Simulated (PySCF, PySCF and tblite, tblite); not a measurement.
# C₂H₁₄Si₄: telling isomers apart by computed NMR, part 3 of 4

PySCF and tblite. Atoms count from 0. The steps go on from the part before.

## Step 9: Shieldings, isomer B, conformer 2: PBE0/pcSseg-1

Job settings and geometry (Å):

```
{"job": {"xc": "PBE0", "basis": "pcSseg-1", "kind": "nmr", "pop": false}, "charge": 0, "multiplicity": 1}
C     -1.919629    -1.446401    -0.617914
Si    -1.229549    -0.186493     0.640158
Si    -1.965383     1.940751     0.059290
Si     1.093568    -0.495241     0.712157
C      1.873654     1.206291     1.088893
Si     2.076708    -1.357030    -1.210180
H     -1.654282    -2.463900    -0.345547
H     -1.526373    -1.263815    -1.614427
H     -3.002807    -1.398447    -0.680188
H     -1.854974    -0.571966     1.927025
H     -1.496380     2.322940    -1.277688
H     -3.419901     2.122431     0.039109
H     -1.443016     2.954315     0.980286
H      1.478971    -1.340358     1.866574
H      1.493028     1.620888     2.017868
H      2.953569     1.139148     1.181696
H      1.657452     1.922261     0.300433
H      3.527864    -1.553616    -1.141150
H      1.506227    -2.659852    -1.564198
H      1.846105    -0.481227    -2.365233
```

The program printed:

```text
coarse grid: 17352 points
cycle   1  E = -1241.8820138473  dE = -1.456e-01  |g| = 4.336e-01  |ddm| = 3.810e+00
cycle   2  E = -1241.8653241127  dE =  1.669e-02  |g| = 4.934e-01  |ddm| = 7.549e-01
cycle   3  E = -1241.9305769865  dE = -6.525e-02  |g| = 2.586e-02  |ddm| = 4.370e-01
cycle   4  E = -1241.9307626434  dE = -1.857e-04  |g| = 7.089e-03  |ddm| = 4.306e-02
cycle   5  E = -1241.9307787838  dE = -1.614e-05  |g| = 2.167e-03  |ddm| = 1.787e-02
cycle   6  E = -1241.9307806378  dE = -1.854e-06  |g| = 2.760e-04  |ddm| = 4.594e-03
final grid: 145328 points
cycle   7  E = -1241.9632701597  dE = -2.191e-05  |g| = 6.640e-03  |ddm| = 2.131e-02
cycle   8  E = -1241.9632652112  dE =  4.948e-06  |g| = 7.832e-03  |ddm| = 1.187e-02
cycle   9  E = -1241.9632810616  dE = -1.585e-05  |g| = 3.416e-04  |ddm| = 6.486e-03
cycle  10  E = -1241.9632810817  dE = -2.012e-08  |g| = 6.852e-05  |ddm| = 4.984e-04
cycle  11  E = -1241.9632810830  dE = -1.322e-09  |g| = 2.583e-05  |ddm| = 1.613e-04
cycle  12  E = -1241.9632810833  dE = -2.506e-10  |g| = 5.129e-06  |ddm| = 4.766e-05
converged SCF energy = -1241.9632810833

GIAO shielding tensors (ppm)
atom      isotropic    diamagn.    paramagn.     s11        s22        s33       span
  0 C      193.680     253.548     -59.867    188.244    193.653    199.144     10.900
  1 Si     430.747     882.130    -451.383    400.920    425.730    465.592     64.673
  2 Si     465.201     881.108    -415.907    448.776    462.610    484.219     35.443
  3 Si     430.745     882.139    -451.393    401.147    425.575    465.513     64.366
  4 C      193.705     253.545     -59.839    188.262    193.702    199.153     10.891
  5 Si     465.028     881.117    -416.089    448.579    462.419    484.085     35.506
  6 H       31.404      31.359       0.046     26.473     29.017     38.723     12.250
  7 H       31.735      32.815      -1.080     27.440     30.024     37.741     10.301
  8 H       31.419      29.827       1.592     25.821     28.589     39.847     14.026
  9 H       27.523      30.607      -3.084     24.586     24.973     33.010      8.424
 10 H       28.316      30.238      -1.922     24.875     26.759     33.313      8.437
 11 H       28.213      29.360      -1.148     24.606     25.614     34.418      9.813
 12 H       28.296      29.936      -1.641     24.238     26.991     33.658      9.421
 13 H       27.525      30.611      -3.087     24.580     24.981     33.014      8.434
 14 H       31.404      31.358       0.046     26.466     29.008     38.739     12.273
 15 H       31.424      29.843       1.581     25.827     28.604     39.842     14.016
 16 H       31.735      32.818      -1.082     27.455     30.012     37.739     10.284
 17 H       28.212      29.371      -1.159     24.605     25.623     34.409      9.803
 18 H       28.294      29.936      -1.641     24.240     26.973     33.670      9.430
 19 H       28.311      30.244      -1.932     24.875     26.763     33.296      8.421
```

Run time: 28 s. Hardware: 1 thread of Arm Neoverse V1, shared host; peak memory 1.1 GiB.

This run: HOMO -7.85 eV, LUMO -0.79 eV; dipole 0.17 D.

## Step 10: Shieldings, isomer B, conformer 3: PBE0/pcSseg-1

Job settings and geometry (Å):

```
{"job": {"xc": "PBE0", "basis": "pcSseg-1", "kind": "nmr", "pop": false}, "charge": 0, "multiplicity": 1}
C     -2.224313    -1.254700     0.600874
Si    -0.993041     0.208571     0.599745
Si    -2.070621     2.108441    -0.177751
Si     0.955481    -0.415179    -0.549798
C      1.639636    -2.037879     0.195751
Si     2.650498     1.165262    -0.614496
H     -1.780733    -2.144620     1.038187
H     -2.530000    -1.506625    -0.411078
H     -3.123390    -1.027304     1.167309
H     -0.655377     0.401193     2.030746
H     -1.173005     3.265549    -0.134179
H     -2.499977     1.967050    -1.572289
H     -3.271005     2.490454     0.571681
H      0.587339    -0.779873    -1.939274
H      2.516095    -2.392366    -0.339994
H      1.925645    -1.898281     1.234798
H      0.897545    -2.830547     0.165896
H      3.116966     1.528491     0.726939
H      3.848085     0.759766    -1.355954
H      2.179025     2.403276    -1.240147
```

The program printed:

```text
coarse grid: 17352 points
cycle   1  E = -1241.8855647391  dE = -1.519e-01  |g| = 4.294e-01  |ddm| = 3.803e+00
cycle   2  E = -1241.8628417137  dE =  2.272e-02  |g| = 5.073e-01  |ddm| = 7.772e-01
cycle   3  E = -1241.9329814356  dE = -7.014e-02  |g| = 3.366e-02  |ddm| = 4.929e-01
cycle   4  E = -1241.9333568680  dE = -3.754e-04  |g| = 8.745e-03  |ddm| = 7.310e-02
cycle   5  E = -1241.9333871107  dE = -3.024e-05  |g| = 2.344e-03  |ddm| = 2.094e-02
cycle   6  E = -1241.9333885502  dE = -1.439e-06  |g| = 3.580e-04  |ddm| = 3.488e-03
final grid: 145328 points
cycle   7  E = -1241.9654668780  dE = -2.273e-05  |g| = 6.507e-03  |ddm| = 2.112e-02
cycle   8  E = -1241.9654611063  dE =  5.772e-06  |g| = 7.847e-03  |ddm| = 1.180e-02
cycle   9  E = -1241.9654772166  dE = -1.611e-05  |g| = 4.789e-04  |ddm| = 7.090e-03
cycle  10  E = -1241.9654772741  dE = -5.741e-08  |g| = 9.473e-05  |ddm| = 7.775e-04
cycle  11  E = -1241.9654772771  dE = -3.090e-09  |g| = 1.828e-05  |ddm| = 1.859e-04
cycle  12  E = -1241.9654772773  dE = -1.155e-10  |g| = 5.750e-06  |ddm| = 3.664e-05
converged SCF energy = -1241.9654772773

GIAO shielding tensors (ppm)
atom      isotropic    diamagn.    paramagn.     s11        s22        s33       span
  0 C      194.555     253.143     -58.588    192.056    193.237    198.373      6.316
  1 Si     430.369     882.458    -452.089    400.605    428.468    462.034     61.429
  2 Si     464.705     880.944    -416.239    447.875    462.242    483.998     36.122
  3 Si     430.359     882.455    -452.096    400.584    428.473    462.021     61.437
  4 C      194.557     253.145     -58.588    192.055    193.239    198.378      6.323
  5 Si     464.710     880.944    -416.234    447.830    462.259    484.041     36.211
  6 H       31.231      31.867      -0.636     25.397     29.793     38.502     13.105
  7 H       31.631      31.757      -0.126     27.332     28.994     38.568     11.236
  8 H       31.299      29.756       1.542     25.836     28.537     39.523     13.687
  9 H       27.703      31.483      -3.781     24.884     25.733     32.492      7.608
 10 H       28.334      29.841      -1.507     24.207     27.029     33.767      9.560
 11 H       28.350      29.817      -1.467     25.069     26.377     33.606      8.537
 12 H       28.232      29.296      -1.064     24.595     25.731     34.370      9.775
 13 H       27.702      31.480      -3.779     24.882     25.732     32.491      7.608
 14 H       31.299      29.759       1.540     25.838     28.536     39.525     13.687
 15 H       31.632      31.760      -0.128     27.333     28.995     38.569     11.236
 16 H       31.232      31.869      -0.637     25.397     29.796     38.503     13.106
 17 H       28.351      29.819      -1.468     25.068     26.379     33.606      8.538
 18 H       28.233      29.298      -1.065     24.595     25.733     34.370      9.775
 19 H       28.334      29.840      -1.506     24.208     27.025     33.769      9.561
```

It took 28 s on 1 thread of Arm Neoverse V1, shared host; peak memory 1.1 GiB.

Key values: HOMO -7.82 eV, LUMO -0.39 eV; dipole 1.42 D.

## Step 11: Averages, isomer B: properties at PBE0/pcSseg-1

Job settings and geometry (Å):

```
{"job": {"study": "conf", "smiles": "C[Si@H]([SiH3])[Si@H](C)[SiH3]", "search": {"seed": 4926, "n_embed": 200, "ff_keep": 30, "window": 2.5, "nmax": 7, "temps": [250, 298.15, 350], "t_ref": 298.15, "order": 0.0005}, "level": {"nmr": {"xc": "PBE0", "basis": "pcSseg-1"}}, "kind": "conf"}, "charge": 0, "multiplicity": 1}
C     -2.224313    -1.254700     0.600874
Si    -0.993041     0.208571     0.599745
Si    -2.070621     2.108441    -0.177751
Si     0.955481    -0.415179    -0.549798
C      1.639636    -2.037879     0.195751
Si     2.650498     1.165262    -0.614496
H     -1.780733    -2.144620     1.038187
H     -2.530000    -1.506625    -0.411078
H     -3.123390    -1.027304     1.167309
H     -0.655377     0.401193     2.030746
H     -1.173005     3.265549    -0.134179
H     -2.499977     1.967050    -1.572289
H     -3.271005     2.490454     0.571681
H      0.587339    -0.779873    -1.939274
H      2.516095    -2.392366    -0.339994
H      1.925645    -1.898281     1.234798
H      0.897545    -2.830547     0.165896
H      3.116966     1.528491     0.726939
H      3.848085     0.759766    -1.355954
H      2.179025     2.403276    -1.240147
```

The program printed:

```text
conformer  sym    E(xTB)   E(DFT)   G(298.15 K)  weight  dipole/D
    1     C2      0.000    1.194    1.839   0.0407    0.488
    2     C2      0.012    1.037    1.680   0.0532    0.172
    3     C2      1.263    0.000    0.000   0.9061    1.420

mean shielding (ppm) by class
class atoms           250 K   298.15 K      350 K
  0 C  0,4          194.508    194.488    194.468
  1 Si 1,3          430.391    430.402    430.414
  2 Si 2,5          464.704    464.701    464.699
  3 H  6,7,8         31.395     31.399     31.402
  4 H  9,13          27.694      27.69     27.687
  5 H  10,11,12      28.303     28.302       28.3
```

The search (ETKDG and KDG, MMFF94s, GFN2-xTB) embedded 200 structures, kept 3 distinct ones after the force field and 3 after xTB; 3 were carried on (window 2.5 kcal/mol at the search's own energies). Energies: PBE0/pcSseg-1 with D3(BJ).

Conformer by conformer (298 K):

| no. | group | mirror pair | ΔE xTB | ΔE DFT | ΔG | weight (%) | μ (D) | Si2–Si1–Si3–Si5 (°) | A, B, C (GHz) |
| --- | --- | --- | --- | --- | --- | --- | --- | --- | --- |
| 1 | C2 | no | 0.00 | 1.19 | 1.84 | 4.1 | 0.49 | -145 | 2.17, 0.74, 0.61 |
| 2 | C2 | no | 0.01 | 1.04 | 1.68 | 5.3 | 0.17 | -95 | 1.77, 0.82, 0.67 |
| 3 | C2 | no | 1.26 | 0.00 | 0.00 | 90.6 | 1.42 | 58 | 1.66, 0.85, 0.60 |

Energies in kcal/mol. ΔG holds xTB vibrations and rotation, symmetry numbers and mirror pairs.

Weights (%) by temperature:

| no. | 250 K | 298 K | 350 K |
| --- | --- | --- | --- |
| 3 | 93.4 | 90.6 | 87.8 |
| 2 | 3.8 | 5.3 | 6.8 |
| 1 | 2.8 | 4.1 | 5.4 |

How the weights hang on the way they are made:

| scheme | 3 | 2 | 1 | mean μ (D) |
| --- | --- | --- | --- | --- |
| DFT free energy | 91 | 5 | 4 | 1.32 |
| DFT energy, symmetry counted | 77 | 13 | 10 | 1.16 |
| DFT energy alone | 77 | 13 | 10 | 1.16 |
| xTB energy, symmetry counted | 6 | 47 | 48 | 0.39 |
| xTB free energy | 15 | 42 | 43 | 0.50 |
| lowest conformer only | 100 | 0 | 0 | 1.42 |
| equal weights | 33 | 33 | 33 | 0.69 |
| conformers found from three starts alone | 0 | 57 | 43 | 0.31 |

Shifts against references run at the same level (13C TMS 186.9, 1H TMS 31.72, 29Si TMS 349.2 ppm of shielding), by class of atoms, at 298 K:

| atoms | environment | no. 3 | no. 2 | no. 1 | average |
| --- | --- | --- | --- | --- | --- |
| C0, C4 | methyl carbon bonded to Si | -7.6 | -6.8 | -7.1 | -7.6 |
| H9, H13 | hydrogen on a silicon bonded to C, 2 Si | 4.01 | 4.19 | 4.07 | 4.03 |
| H10, H11, H12 and 3 more | hydrogen on a silicon bonded to Si | 3.41 | 3.44 | 3.47 | 3.41 |
| H6, H7, H8 and 3 more | hydrogen on a methyl carbon bonded to Si | 0.33 | 0.20 | 0.23 | 0.32 |
| Si1, Si3 | silicon bonded to C, 2 Si, H | -81.2 | -81.6 | -81.7 | -81.2 |
| Si2, Si5 | silicon bonded to Si, 3 H | -115.5 | -116.0 | -114.9 | -115.5 |

Effective distances for nuclear Overhauser effects, ⟨r⁻⁶⟩^(−1/6) as a mean over all pairs of two classes, so longer than the nearest pair where a class holds remote atoms (Å): H6···H9 3.36.

## Step 12: Shieldings, isomer B, conformer 1: PBE0/ANO-RCC-VDZP

Job settings and geometry (Å):

```
{"job": {"xc": "PBE0", "basis": "ANO-RCC-VDZP", "kind": "nmr", "pop": false}, "charge": 0, "multiplicity": 1}
C     -1.104713    -1.788561    -0.826902
Si    -1.084622    -0.570473     0.645762
Si    -2.812776     0.961371     0.370908
Si     1.095086     0.270582     0.817373
C      1.101535     1.997187    -0.001561
Si     2.809379    -1.001336    -0.104731
H     -2.057429    -2.303952    -0.906447
H     -0.331787    -2.545726    -0.726646
H     -0.935173    -1.272648    -1.768318
H     -1.368670    -1.418755     1.826335
H     -4.161895     0.388358     0.329848
H     -2.818625     1.950396     1.453246
H     -2.667225     1.720013    -0.876813
H      1.398999     0.540453     2.241726
H      0.914616     1.928723    -1.069925
H      0.335249     2.640287     0.422604
H      2.056555     2.497647     0.128866
H      4.161603    -0.464085     0.076229
H      2.826239    -2.354054     0.460354
H      2.638506    -1.164747    -1.553052
```

The program printed:

```text
coarse grid: 17352 points
cycle   1  E = -1241.5036023401  dE = -1.223e-01  |g| = 4.344e-01  |ddm| = 5.427e+00
cycle   2  E = -1241.4832520877  dE =  2.035e-02  |g| = 5.039e-01  |ddm| = 9.355e-01
cycle   3  E = -1241.5537309120  dE = -7.048e-02  |g| = 3.137e-02  |ddm| = 5.531e-01
cycle   4  E = -1241.5540431296  dE = -3.122e-04  |g| = 1.364e-02  |ddm| = 6.202e-02
cycle   5  E = -1241.5541252131  dE = -8.208e-05  |g| = 1.678e-03  |ddm| = 2.038e-02
cycle   6  E = -1241.5541263394  dE = -1.126e-06  |g| = 3.720e-04  |ddm| = 2.683e-03
final grid: 145328 points
cycle   7  E = -1241.5589854982  dE = -2.188e-05  |g| = 6.399e-03  |ddm| = 3.700e-02
cycle   8  E = -1241.5589797660  dE =  5.732e-06  |g| = 7.896e-03  |ddm| = 1.289e-02
cycle   9  E = -1241.5589963281  dE = -1.656e-05  |g| = 2.920e-04  |ddm| = 7.765e-03
cycle  10  E = -1241.5589963625  dE = -3.432e-08  |g| = 9.266e-05  |ddm| = 5.373e-04
cycle  11  E = -1241.5589963662  dE = -3.730e-09  |g| = 1.729e-05  |ddm| = 1.501e-04
cycle  12  E = -1241.5589963663  dE = -1.025e-10  |g| = 3.049e-06  |ddm| = 2.503e-05
converged SCF energy = -1241.5589963663

GIAO shielding tensors (ppm)
atom      isotropic    diamagn.    paramagn.     s11        s22        s33       span
  0 C      196.544     241.248     -44.705    191.246    198.227    200.158      8.912
  1 Si     472.929     892.143    -419.213    449.960    464.720    504.108     54.148
  2 Si     516.606     889.596    -372.990    498.112    511.816    539.891     41.780
  3 Si     472.789     892.128    -419.339    449.820    464.717    503.831     54.011
  4 C      196.570     241.191     -44.622    191.274    198.246    200.189      8.915
  5 Si     516.669     889.623    -372.954    498.273    511.910    539.823     41.551
  6 H       31.426      29.848       1.578     26.089     28.736     39.453     13.364
  7 H       31.519      31.906      -0.387     26.121     30.040     38.395     12.274
  8 H       31.671      32.869      -1.197     28.102     29.450     37.463      9.361
  9 H       27.572      30.920      -3.348     24.901     25.052     32.764      7.863
 10 H       28.125      28.851      -0.726     24.805     25.588     33.981      9.175
 11 H       28.177      30.207      -2.030     24.570     26.373     33.588      9.018
 12 H       28.260      31.740      -3.480     24.903     26.981     32.897      7.994
 13 H       27.570      30.895      -3.326     24.900     25.047     32.763      7.863
 14 H       31.673      32.837      -1.165     28.090     29.462     37.466      9.376
 15 H       31.518      31.835      -0.317     26.133     30.020     38.399     12.266
 16 H       31.428      29.800       1.628     26.088     28.740     39.456     13.367
 17 H       28.127      28.857      -0.729     24.806     25.588     33.988      9.183
 18 H       28.179      30.244      -2.064     24.573     26.377     33.588      9.015
 19 H       28.261      31.774      -3.513     24.895     26.999     32.889      7.994
```

Wall time 45 s (1 thread of Arm Neoverse V1, shared host); peak memory 1.1 GiB.

This run: HOMO -7.70 eV, LUMO -0.87 eV; dipole 0.57 D.

## Step 13: Shieldings, isomer B, conformer 2: PBE0/ANO-RCC-VDZP

Job settings and geometry (Å):

```
{"job": {"xc": "PBE0", "basis": "ANO-RCC-VDZP", "kind": "nmr", "pop": false}, "charge": 0, "multiplicity": 1}
C     -1.919629    -1.446401    -0.617914
Si    -1.229549    -0.186493     0.640158
Si    -1.965383     1.940751     0.059290
Si     1.093568    -0.495241     0.712157
C      1.873654     1.206291     1.088893
Si     2.076708    -1.357030    -1.210180
H     -1.654282    -2.463900    -0.345547
H     -1.526373    -1.263815    -1.614427
H     -3.002807    -1.398447    -0.680188
H     -1.854974    -0.571966     1.927025
H     -1.496380     2.322940    -1.277688
H     -3.419901     2.122431     0.039109
H     -1.443016     2.954315     0.980286
H      1.478971    -1.340358     1.866574
H      1.493028     1.620888     2.017868
H      2.953569     1.139148     1.181696
H      1.657452     1.922261     0.300433
H      3.527864    -1.553616    -1.141150
H      1.506227    -2.659852    -1.564198
H      1.846105    -0.481227    -2.365233
```

The program printed:

```text
coarse grid: 17352 points
cycle   1  E = -1241.5035124610  dE = -1.194e-01  |g| = 4.337e-01  |ddm| = 5.429e+00
cycle   2  E = -1241.4858808859  dE =  1.763e-02  |g| = 4.952e-01  |ddm| = 9.248e-01
cycle   3  E = -1241.5536542713  dE = -6.777e-02  |g| = 2.366e-02  |ddm| = 5.355e-01
cycle   4  E = -1241.5538277020  dE = -1.734e-04  |g| = 8.820e-03  |ddm| = 4.306e-02
cycle   5  E = -1241.5538607847  dE = -3.308e-05  |g| = 1.830e-03  |ddm| = 1.398e-02
cycle   6  E = -1241.5538621794  dE = -1.395e-06  |g| = 3.648e-04  |ddm| = 3.139e-03
final grid: 145328 points
cycle   7  E = -1241.5590519661  dE = -2.238e-05  |g| = 6.267e-03  |ddm| = 3.228e-02
cycle   8  E = -1241.5590471149  dE =  4.851e-06  |g| = 7.627e-03  |ddm| = 1.286e-02
cycle   9  E = -1241.5590624754  dE = -1.536e-05  |g| = 1.651e-04  |ddm| = 7.368e-03
cycle  10  E = -1241.5590624842  dE = -8.776e-09  |g| = 9.164e-05  |ddm| = 3.749e-04
cycle  11  E = -1241.5590624877  dE = -3.521e-09  |g| = 1.995e-05  |ddm| = 1.507e-04
cycle  12  E = -1241.5590624879  dE = -1.485e-10  |g| = 3.572e-06  |ddm| = 3.055e-05
converged SCF energy = -1241.5590624879

GIAO shielding tensors (ppm)
atom      isotropic    diamagn.    paramagn.     s11        s22        s33       span
  0 C      196.055     240.521     -44.467    192.596    194.390    201.179      8.583
  1 Si     472.754     892.079    -419.325    443.172    465.403    509.687     66.515
  2 Si     517.433     890.200    -372.767    499.464    513.641    539.195     39.731
  3 Si     472.746     892.091    -419.344    443.365    465.273    509.601     66.236
  4 C      196.075     240.510     -44.435    192.618    194.427    201.179      8.560
  5 Si     517.268     890.208    -372.940    499.301    513.442    539.062     39.761
  6 H       31.418      30.711       0.707     26.811     29.139     38.304     11.493
  7 H       31.784      32.529      -0.746     27.710     30.082     37.559      9.849
  8 H       31.460      29.378       2.082     26.105     28.769     39.507     13.402
  9 H       27.468      30.790      -3.322     24.702     25.064     32.637      7.935
 10 H       28.280      32.276      -3.996     25.039     26.741     33.061      8.022
 11 H       28.158      29.181      -1.023     24.843     25.547     34.085      9.242
 12 H       28.214      30.933      -2.719     24.348     27.010     33.284      8.936
 13 H       27.469      30.798      -3.329     24.694     25.073     32.641      7.947
 14 H       31.417      30.709       0.708     26.804     29.130     38.318     11.514
 15 H       31.466      29.391       2.075     26.111     28.784     39.503     13.392
 16 H       31.784      32.530      -0.747     27.725     30.070     37.557      9.832
 17 H       28.158      29.194      -1.036     24.841     25.556     34.076      9.235
 18 H       28.213      30.921      -2.708     24.350     26.992     33.296      8.946
 19 H       28.276      32.286      -4.010     25.040     26.744     33.044      8.004
```

It took 45 s on 1 thread of Arm Neoverse V1, shared host; peak memory 1.1 GiB.

This run: HOMO -7.71 eV, LUMO -0.77 eV; dipole 0.13 D.

[end of part 3 of 4]
